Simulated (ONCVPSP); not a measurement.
# An ONCV potential for Ni, from input to tests

Do these settings give a usable potential? It is generated, then checked for transferability, scattering, ghosts and hardness.

Method: ONCVPSP 4.0.1.1 (patched build), PBE, scalar-relativistic.

## 1. The design

The settings as typed:

```
element                 : nickel (Ni, Z = 28)
type                    : optimised norm-conserving Vanderbilt (ONCV)
frozen core             : [Ne]
valence charge          : 18
reference configuration : 3s2 3p6 3d8 4s1.75 4p0.25
partial waves           : 3s+4s: rc 1.05 bohr, ncon 4, nbas 7, qcut 14.1 1/bohr, 2 projectors; 3p+4p: rc 1.45 bohr, ncon 3, nbas 6, qcut 10.8 1/bohr, 2 projectors; 3d: rc 0.95 bohr, ncon 5, nbas 9, qcut 14.5 1/bohr, 2 projectors, debl 1.1 Ha
local potential         : polynomial inside 0.80 bohr (lpopt 4, dvloc0 0 Ha)
core correction         : not asked for
```

## 2. The generation run

Ni.dat

```
# ATOM AND REFERENCE CONFIGURATION
# atsym  z   nc   nv     iexc    psfile
  Ni 28.00    3    5        4      upf
#
#   n    l    f
    1    0    2.00
    2    0    2.00
    2    1    6.00
    3    0    2.00
    3    1    6.00
    3    2    8.00
    4    0    1.75
    4    1    0.25
#
# PSEUDOPOTENTIAL AND OPTIMIZATION
# lmax
    2
#
#   l,   rc,      ep,       ncon, nbas, qcut
    0    1.05    0.00    4    7   14.10
    1    1.45    0.00    3    6   10.80
    2    0.95    0.00    5    9   14.50
#
# LOCAL POTENTIAL
# lloc, lpopt,  rc(5),   dvloc0
    4    4    0.80    0.00
#
# VANDERBILT-KLEINMAN-BYLANDER PROJECTORs
# l, nproj, debl
    0    2    2.50
    1    2    1.60
    2    2    1.10
#
# MODEL CORE CHARGE
# icmod, fcfact, rcfact
    0    0.00    0.00
#
# LOG DERIVATIVE ANALYSIS
# epsh1, epsh2, depsh
   -6.00    5.00    0.04
#
# OUTPUT GRID
# rlmax, drl
    6.00    0.01
#
# TEST CONFIGURATIONS
# ncnf
    4
# nvcnf
#   n    l    f
    5
    3    0    2.00
    3    1    6.00
    3    2    8.00
    4    0    2.00
    4    1    0.00
#
    5
    3    0    2.00
    3    1    6.00
    3    2    8.00
    4    0    1.00
    4    1    0.00
#
    5
    3    0    2.00
    3    1    6.00
    3    2    8.00
    4    0    0.00
    4    1    0.00
#
    5
    3    0    2.00
    3    1    5.00
    3    2    8.00
    4    0    2.00
    4    1    0.00
#
```

On the command line:

```console
$ oncvpsp.x < Ni.dat > Ni.out
```

The output, Ni.out (without the consistency checks and plot data):

```text
ONCVPSP  (Optimized Norm-Conservinng Vanderbilt PSeudopotential)
scalar-relativistic version 4.0.1.1, modified

#   n    l    f        energy (Ha)
    1    0    2.00    -3.0181292E+02
    2    0    2.00    -3.6100539E+01
    2    1    6.00    -3.1060471E+01
    3    0    2.00    -4.1011710E+00
    3    1    6.00    -2.6433389E+00
    3    2    8.00    -3.4553566E-01
    4    0    1.75    -2.2017916E-01
    4    1    0.25    -5.4610944E-02

Reference configufation results
  iterations    38
  all-electron total energy (Ha)   -1.52049621D+03

Begin loop to  construct optimized pseudo wave functions
and semi-local pseudopoentials for all angular momenta

Calculating optimized projector #   1

 for l=   0

    Fraction of norm inside rc  0.869694
    Optimizing pswf for qcut=  14.11 a_B^-1,  ecut=  99.48 Ha
    Residual kinetic energy error=  1.79D-07 Ha

    Energy error per electron        Cutoff
         Ha          eV             Ha
         0.01000     0.27211       47.94
         0.00100     0.02721       61.63
         0.00010     0.00272       73.00
         0.00001     0.00027       82.16

Calculating optimized projector #   2

 for l=   0

    Fraction of norm inside rc  0.028411
    Optimizing pswf for qcut=  14.11 a_B^-1,  ecut=  99.48 Ha
    Residual kinetic energy error=  1.39D-08 Ha

    Energy error per electron        Cutoff
         Ha          eV             Ha
         0.01000     0.27211       32.01
         0.00100     0.02721       50.27
         0.00010     0.00272       64.30
         0.00001     0.00027       76.01

Calculating optimized projector #   1

 for l=   1

    Fraction of norm inside rc  0.963395
    Optimizing pswf for qcut=  10.79 a_B^-1,  ecut=  58.20 Ha
    Residual kinetic energy error=  3.61D-08 Ha

    Energy error per electron        Cutoff
         Ha          eV             Ha
         0.01000     0.27211       29.23
         0.00100     0.02721       36.56
         0.00010     0.00272       42.69
         0.00001     0.00027       47.84

Calculating optimized projector #   2

 for l=   1

    Fraction of norm inside rc  0.019352
    Optimizing pswf for qcut=  10.79 a_B^-1,  ecut=  58.20 Ha
    Residual kinetic energy error=  2.49D-09 Ha

    Energy error per electron        Cutoff
         Ha          eV             Ha
         0.01000     0.27211       17.14
         0.00100     0.02721       26.67
         0.00010     0.00272       34.97
         0.00001     0.00027       41.80

   Wellstate for l =  2  n =  4
     eigenvalue =   0.7545
     asymptotic potential =   1.2545
     half-point radius =  3.5210

Calculating optimized projector #   1

 for l=   2

    Fraction of norm inside rc  0.571569
    Optimizing pswf for qcut=  14.51 a_B^-1,  ecut= 105.32 Ha
    Residual kinetic energy error=  3.26D-04 Ha

    Energy error per electron        Cutoff
         Ha          eV             Ha
         0.01000     0.27211       82.20
         0.00100     0.02721       97.42
         0.00010     0.00272      195.97
         0.00001     0.00027      323.47

Calculating optimized projector #   2

 for l=   2

    Fraction of norm inside rc  0.079516
    Optimizing pswf for qcut=  14.51 a_B^-1,  ecut= 105.32 Ha
    Residual kinetic energy error=  8.13D-05 Ha

    Energy error per electron        Cutoff
         Ha          eV             Ha
         0.01000     0.27211       70.93
         0.00100     0.02721       89.66
         0.00010     0.00272      104.12
         0.00001     0.00027      158.38

Construct Vanderbilt / Kleinmman-Bylander projectors

B matrix Hermiticity error, ll=   0
   1   2    4.3599E-04

  Orthonormal projector coefficients  2.0551E+01  2.1251E+00

B matrix Hermiticity error, ll=   1
   1   2    1.5091E-04

  Orthonormal projector coefficients  2.6331E+00 -1.0767E+00

B matrix Hermiticity error, ll=   2
   1   2    1.2788E-04

  Orthonormal projector coefficients -2.0369E+01 -6.1014E+00

Pseudoatom total energy -168.951864

Diagnostic tests using Vanderbilt-Kleinman-Bylander pseudopotentials
  1 or more projectors used as specified by nproj input data

   l    rcore       rmatch      e in        delta e   norm test  slope test

   0   1.0512465   1.0831647  -4.1011710   0.0000003   1.0002131   1.0002213
   0   1.0512465   1.0831647  -0.2201792   0.0000103   1.0000949   1.0000760

   1   1.4520967   1.4961855  -2.6433389  -0.0000180   1.0001983   1.0001879
   1   1.4520967   1.4961855  -0.0546109   0.0000019   1.0000322   1.0000368

   2   0.9552936   0.9842984  -0.3455357  -0.0000013   1.0001398   1.0001380
   2   0.9552936   0.9842984   0.7544643  -0.0000121   1.0003103   1.0003103

 Testing for bound ghosts
   n   l    E NL Schr. Eq   E Basis Diag.   E Cutoff

   1   0       -4.101171       -4.101138    171.20
   2   0       -0.220169        0.129892    171.20

   2   1       -2.643357       -2.643283     74.23
   3   1       -0.054609        0.122128     74.23

   3   2       -0.345537       -0.319610    485.17

 Testing for highly-localized positive-energy ghosts
       l    <radius>/rc     E Basis Diag.   E Cutoff

Test configuration 0

   n   l     f        eae           eps        diff
   1   0  2.0000 -301.81291639
   2   0  2.0000  -36.10053925
   2   1  6.0000  -31.06047135
   3   0  2.0000   -4.10117101   -4.10117074    2.69D-07
   3   1  6.0000   -2.64333894   -2.64335692   -1.80D-05
   3   2  8.0000   -0.34553566   -0.34553701   -1.35D-06
   4   0  1.7500   -0.22017916   -0.22016889    1.03D-05
   4   1  0.2500   -0.05461094   -0.05460908    1.86D-06

    Total energies and differences
      AE_ref= -1.52049621D+03  AE_tst= -1.52049621D+03  dif=  0.00D+00
      PS_ref= -1.68951864D+02  PS_tst= -1.68951864D+02  dif= -3.98D-13
      PSP excitation error=  3.98D-13

Test configuration 1

   n   l     f        eae           eps        diff
   1   0  2.0000 -301.79302479
   2   0  2.0000  -36.08165790
   2   1  6.0000  -31.04152425
   3   0  2.0000   -4.08135507   -4.08137645   -2.14D-05
   3   1  6.0000   -2.62346029   -2.62348399   -2.37D-05
   3   2  8.0000   -0.32611809   -0.32611071    7.38D-06
   4   0  2.0000   -0.20737762   -0.20737001    7.61D-06

    Total energies and differences
      AE_ref= -1.52049621D+03  AE_tst= -1.52053716D+03  dif= -4.10D-02
      PS_ref= -1.68951864D+02  PS_tst= -1.68992825D+02  dif= -4.10D-02
      PSP excitation error=  2.72D-06

Test configuration 2

   n   l     f        eae           eps        diff
   1   0  2.0000 -302.12970706
   2   0  2.0000  -36.41105929
   2   1  6.0000  -31.37153017
   3   0  2.0000   -4.41610021   -4.41594417    1.56D-04
   3   1  6.0000   -2.95872329   -2.95865983    6.35D-05
   3   2  8.0000   -0.65871516   -0.65876178   -4.66D-05
   4   0  1.0000   -0.48450941   -0.48447390    3.55D-05

    Total energies and differences
      AE_ref= -1.52049621D+03  AE_tst= -1.52019455D+03  dif=  3.02D-01
      PS_ref= -1.68951864D+02  PS_tst= -1.68650197D+02  dif=  3.02D-01
      PSP excitation error= -1.36D-05

Test configuration 3

psatom: WARNING lschvkbb convergence error n,l,iter=   3   1   4
ea(ii),et,emin,emax -5.917939E-02 -6.509733E-02 -6.509733E-02 -6.509733E-02
run_config: WARNING for fully non-local PS atom, stg. 1
 WARNING no output for configuration 4

Test configuration 4

   n   l     f        eae           eps        diff
   1   0  2.0000 -302.59436246
   2   0  2.0000  -36.77440340
   2   1  6.0000  -31.74610675
   3   0  2.0000   -4.71125229   -4.70944360    1.81D-03
   3   1  5.0000   -3.24625706   -3.24275627    3.50D-03
   3   2  8.0000   -0.91121179   -0.91140609   -1.94D-04
   4   0  2.0000   -0.55467192   -0.55458018    9.17D-05

    Total energies and differences
      AE_ref= -1.52049621D+03  AE_tst= -1.51761471D+03  dif=  2.88D+00
      PS_ref= -1.68951864D+02  PS_tst= -1.66071063D+02  dif=  2.88D+00
      PSP excitation error=  6.93D-04
```

Wall time 5.2 s (1 thread of Neoverse-N1, shared host).

Partial waves on a coarse radial grid (AE all-electron, PS pseudo):

```tsv
r (bohr)	3s AE	3s PS
0.072	-0.0215	0.0897
0.145	-0.6570	0.2070
0.217	-0.5582	0.3636
0.290	-0.0752	0.5609
0.362	0.4481	0.7732
0.435	0.8695	0.9763
0.507	1.1371	1.1354
0.580	1.2705	1.2343
0.652	1.2981	1.2647
0.725	1.2543	1.2343
0.798	1.1666	1.1580
0.870	1.0576	1.0549
0.942	0.9403	0.9397
1.015	0.8222	0.8221
1.088	0.7107	0.7105
1.160	0.6100	0.6098
1.232	0.5198	0.5197
1.305	0.4394	0.4393
1.378	0.3695	0.3695
1.450	0.3104	0.3103
1.522	0.2598	0.2597
1.595	0.2163	0.2162
1.668	0.1796	0.1795
1.740	0.1492	0.1492
1.812	0.1238	0.1237
1.885	0.1022	0.1022
```

## 3. Transferability, from the output's test configurations

1 test gave no usable energy difference (3s2 3p6 3d8 4s0 4p0).

Energies count from the reference configuration 3s2 3p6 3d8 4s1.75 4p0.25; the error is all-electron less pseudo.

| valence configuration | charge | ΔE all-electron (eV) | error AE − PS (meV) |
| --- | --- | --- | --- |
| 3s2 3p6 3d8 4s2 4p0 | 0 | -1.115 | +0.1 |
| 3s2 3p6 3d8 4s1 4p0 | +1 | 8.208 | -0.4 |
| 3s2 3p5 3d8 4s2 4p0 | +1 | 78.409 | +19 |

## 4. Does it scatter like the atom?

Taken from the files of the generation run. The phase is arctan(r·R′/R) of the radial function R, unwrapped, with energies in Ha. A pole is an energy at which the radial function vanishes at the test radius. The pseudo phase is shifted by a multiple of π to meet the all-electron one at the reference energy. Levels narrower than the energy grid can be missing from the poles. The last column is the largest difference on the grid between −0.5 and +0.5 Ha.

| channel | radius (bohr) | reference (Ha) | poles AE | poles PS | window around the reference with phases within 0.05 rad (Ha) | largest difference near zero (rad) |
| --- | --- | --- | --- | --- | --- | --- |
| s | 1.06 | -0.22 | -2.31 | -2.31 | the whole range | 0.000 |
| p | 1.47 | -0.05 | -2.32 | -2.32 | the whole range | 0.000 |
| d | 0.97 | -0.35 | 2.34 | 2.34 | the whole range | 0.000 |

Phases (rad) along the scan:

```tsv
E (Ha)	s AE	s PS	p AE	p PS
-5.96	0.135	0.135	1.284	1.284
-5.40	-0.459	-0.459	1.255	1.255
-4.84	-0.932	-0.932	1.212	1.212
-4.28	-1.204	-1.204	1.141	1.141
-3.72	-1.363	-1.363	0.982	0.982
-3.16	-1.466	-1.466	0.240	0.240
-2.60	-1.540	-1.540	-1.371	-1.371
-2.04	-1.597	-1.597	-1.678	-1.678
-1.48	-1.645	-1.645	-1.809	-1.809
-0.92	-1.687	-1.687	-1.914	-1.914
-0.36	-1.727	-1.727	-2.037	-2.037
0.20	-1.767	-1.767	-2.217	-2.217
0.76	-1.809	-1.809	-2.532	-2.532
1.32	-1.856	-1.856	-3.084	-3.083
1.88	-1.909	-1.909	-3.705	-3.704
2.44	-1.974	-1.974	-4.094	-4.093
3.00	-2.055	-2.056	-4.304	-4.303
3.56	-2.164	-2.164	-4.427	-4.426
4.12	-2.314	-2.315	-4.508	-4.507
4.68	-2.530	-2.532	-4.565	-4.564
```

## 5. Convergence and ghost test

Read off the output, the cutoffs (Ha) at which the residual kinetic energy of the hardest occupied pseudo-wave falls to 1 and 0.1 mHa per electron: 97 Ha and 196 Ha.

The program's own ghost test: no bound ghost flagged; no localised positive-energy state flagged.

Cutoff (Ha) at which the first wave of each channel reaches a given error (Ha per electron):

```tsv
error	s	p	d
1.0e-02	47.9	29.2	82.2
3.2e-03	55.0	33.2	90.3
1.0e-03	61.6	36.6	97.4
3.2e-04	67.2	39.8	105.7
1.0e-04	73.0	42.7	196.0
3.2e-05	77.8	45.6	296.9
1.0e-05	82.2	47.8	323.5
```

## 6. Results

| quantity | value |
| --- | --- |
| cutoffs for 1 and 0.1 mHa per electron, occupied waves | 97 Ha and 196 Ha |
| bound ghosts | none found |
| GHOST(+) flags | none at low energy |
| largest test error (AE − PS) | +19 meV, for 3s2 3p5 3d8 4s2 4p0 (1 test unsolved) |
| largest phase difference near zero energy, channels read | 0.000 rad |

In words: The worst unpolarised test, 3s2 3p5 3d8 4s2 4p0, is off by 19 meV on 78.4 eV; by total energies transferability rates as good where solved. Of the tests 1 gave no usable energy difference, which is a warning in itself. It counts as very hard, with 97 Ha needed at the looser tolerance. At the looser tolerance the 3d wave is the slowest; 3s needs 62 Ha. The program's ghost test flags no bound state. Near zero energy the phases of the channels with partial waves agree within 0.001 rad. These are tests on the free atom; a crystal test is still owed.
